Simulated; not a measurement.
# Al (hcp type): how the settings move a single-point run

How sensitive is a single-point run of Al (hcp type) to its settings? A reference run comes first, then one run with altered input.

Computed with an electronic-structure code (reference: DFT, LDA, all-electron LAPW, scalar-relativistic, unless a step's input says otherwise).

2 further runs of the same task are left out: 1 that didn't finish, 1 set aside as unsound or not needed. Runs told in other sessions of the task aren't counted.

**1. The system as given**

Symmetry: P6_3/mmc, No. 194, hexagonal system. Conventional cell: a = 2.573 Å, b = 2.573 Å, c = 4.228 Å, α = 90.00°, β = 90.00°, γ = 120.00°. Al (site symmetry -6m2) is surrounded by 12 Al at 2.57 to 2.58 Å.

Structure file:

```
CELL_PARAMETERS angstrom
2.57329 0.00000 0.00000
-1.28664 2.22853 0.00000
0.00000 0.00000 4.22760
ATOMIC_POSITIONS crystal
Al 0.33333 0.66667 0.25000
Al 0.66667 0.33333 0.75000
```

**2. Reference**

The input, input.yaml:

```yaml
crystal:
  lattice:
    - [2.573285076, 0.0, 0.0]
    - [-1.286642538, 2.228530247, 0.0]
    - [0.0, 0.0, 4.2275989094]
  atoms:
    - { symbol: Al, position: [0.3333333333, 0.6666666667, 0.25] }
    - { symbol: Al, position: [0.6666666667, 0.3333333333, 0.75] }
kpoints:
  mp_grid: { grid: [15, 15, 8] }
scf:
  occupations: { method: fermi_dirac, width: 0.08 }
hamiltonian:
  xc: lda
  pseudopotentials: { kind: all_electron, lapw: { basis_error: 0.001 } }
output:
  forces: true
  stress: true
  eigenvalues: true
  populations: true
```

Run with:

```bash
> dft run input.yaml --threads 1 --pin off --max-ram 2048MiB --backend cpu --events-out ev --progress --plain --runs-dir out
```

The main lines of its log:

```text
[...]
Basis set: ecut = 183.2378779379906 eV, 135 PW (Γ), exchange–correlation at level 2
[...]
k-points: 135 of 1800
[...]
SCF iter   1: F=—  HF=-13165.206563 eV  |F-HF|=—  |Δ(HF+E_count)|=         —  Δρ=1.55e-2  dr2=3.20e-2  ethr=1.45e-4  ⟨swp⟩=3.1  Hψ=15131  notcnv=0
preconditioner: auto → none  [metal: Δε(μ)=0.038 eV  Ē_g=10.901 eV  σ=0.080 eV  W_gap=0.12  n_scr=2 (ndim 8)  ℏωp=18.5 eV  f_vac=0.000  D(μ)=0.71/eV (n_scr^D=2)  sad-step TF]
SCF iter   2: F=—  HF=-13165.149007 eV  |F-HF|=—  |Δ(HF+E_count)|=   5.76e-2  Δρ=9.39e-3  dr2=1.34e-2  ethr=1.45e-4  ⟨swp⟩=2.0  Hψ=5423  notcnv=0  defer=1
[...]
SCF iter   4: F=—  HF=-13165.132711 eV  |F-HF|=—  |Δ(HF+E_count)|=   6.80e-5  Δρ=2.37e-4  dr2=1.08e-5  ethr=1.15e-6  ⟨swp⟩=2.0  Hψ=5420  notcnv=0
SCF iter   5: F=-13165.132712 eV  HF=-13165.132712 eV  |F-HF|=2.78e-8  |Δ(HF+E_count)|=   7.28e-7  Δρ=2.31e-5  dr2=9.68e-8  ethr=4.92e-8  ⟨swp⟩=2.0  Hψ=5420  notcnv=0
[...]
SCF converged after 5 iterations
Free energy (F): -13165.132712 eV
[...]
E sigma→0 (E₀):  -13165.125344 eV
[...]
Fermi energy:    13.905918 eV
[...]
  P = ⅓ Tr σ = 39.7400 GPa (397.400 kbar)
[...]
```

It took 9.4 s on 1 thread of Arm Neoverse V1, shared host; peak memory 0.29 GiB.

**3. Variant: preconditioner kerker_dos, mixing.algorithm msr1, mixing.beta 0.1, mixing.ndim 16**

Changes to input.yaml since step 2:

```diff
@@ -12,2 +12,3 @@
   occupations: { method: fermi_dirac, width: 0.08 }
+  mixing: { preconditioner: kerker_dos, algorithm: msr1, beta: 0.1, ndim: 16 }
 hamiltonian:
```

Run with:

```bash
> dft run input.yaml --threads 1 --pin off --max-ram 2048MiB --backend cpu --events-out ev --progress --plain --runs-dir out
```

Log, cut to the lines that bear on the results:

```text
Al: projections on atomic orbitals take those of the free atom 1s2 2s2 2p6 3s2 3p1, of charge +0.00 (hamiltonian.pseudopotentials.projection_atoms)
LAPW: plane waves up to 6.935 Å⁻¹, error target 1.0e-3 eV per atom; small_component_spin mean_spin; Al in spheres of 1.287 Å, 11 of its electrons in bands, Dirac shells []
[...]
Pseudopotentials: kind: all_electron
Pseudopotential: Al, LAPW, valence charge 11, Koelling and Harmon's equation, gaussian nucleus
Functional definition: SPW92
[...]
Crystal: 2 atoms, lattice volume = 24.244 Å³
Basis set: ecut = 183.2378779379906 eV, 135 PW (Γ), exchange–correlation at level 2
Bands: 15, of which v1, the nominal top of the filled ones, is band 11 counted from 1 (10 counted from 0)
Symmetry: 24 space group operations
Space group: P63/mmc (ITA 194), of the structure as read, at distance tolerance 2.9e-5 Å
k-points: 135 of 1800
[...]
SCF iter   1: F=—  HF=-13165.206563 eV  |F-HF|=—  |Δ(HF+E_count)|=         —  Δρ=1.55e-2  dr2=3.20e-2  ethr=1.45e-4  ⟨swp⟩=3.1  Hψ=15131  notcnv=0
[...]
SCF iter   7: F=-13165.132712 eV  HF=-13165.132712 eV  |F-HF|=1.51e-9  |Δ(HF+E_count)|=   4.37e-8  Δρ=5.60e-6  dr2=8.14e-9  ethr=1.76e-9  ⟨swp⟩=2.0  Hψ=5420  notcnv=0
[...]
SCF converged after 7 iterations
Free energy (F): -13165.132712 eV
[...]
E sigma→0 (E₀):  -13165.125344 eV
Entropy (-TS):   -0.014736 eV (-7.368 meV/atom)
Fermi energy:    13.905929 eV
[...]
--- Forces (eV/Å), atoms counted from 1 ---
  atom   1  Al     0.00000000     0.00000000     0.00000000
  atom   2  Al    -0.00000000    -0.00000000     0.00000000
[...]
--- Stress (GPa, compression-positive) ---
       39.720597      -0.000000       0.000000
       -0.000000      39.720597       0.000000
        0.000000       0.000000      39.779072
  P = ⅓ Tr σ = 39.7401 GPa (397.401 kbar)
--- Band table (eV; the first three rows and the last of 135) ---
  k-point 0: bands = ["-88.3270", "-88.3135", "-50.5581", "-50.4856", "-50.4856", "-50.4776", "-50.4741", "-50.4741", "0.4759", "7.9930", "8.9231", "26.6638", "26.6638", "27.1609", "27.1609"]
[...]
--- Löwdin populations: 2 sites ---
  site symbol       q [e]
     0     Al     12.9463
     1     Al     12.9463
  spilling = 0.004129 (of n_electrons = 26.000000)
```

Wall time 11 s (1 thread of Arm Neoverse V1, shared host); peak memory 0.29 GiB.

The changed mixing doesn't alter the result here (within 0.5 meV/atom). Cost: 7 SCF cycles against 5.

**4. Side by side**

| run | ending | energy change | pressure (GPa) | gap (eV) | force (eV/Å) | cycles | time |
| --- | --- | --- | --- | --- | --- | --- | --- |
| reference | converged | 0 | 39.7 | 0.00 | 0.00 | 5 | 9.4 s |
| 1: preconditioner kerker_dos, mixing.algorithm msr1, mixing.beta 0.1, mixing.ndim 16 | converged | 0.0 meV/atom | 39.7 | 0.00 | 0.00 | 7 | 11 s |

Residual by cycle in the longest SCF loop of each run; runs are numbered as in the table. The quantity is the density residual dr2, in eV.

| cycle | reference | run 1 |
| --- | --- | --- |
| 1 | 0.032 | 0.032 |
| 2 | 0.0134 | 0.0272 |
| 3 | 2.5e-4 | 0.00115 |
| 4 | 1.1e-5 | 2.7e-4 |
| 5 | 9.7e-8 | 6.7e-6 |
| 6 | - | 3.9e-7 |
| 7 | - | 8.1e-9 |

The changed mixing doesn't alter the result here (within 0.5 meV/atom). Cost: 7 SCF cycles against 5. The structure is not at rest: the sound run finds 40 GPa, so these are no properties of the relaxed crystal. 
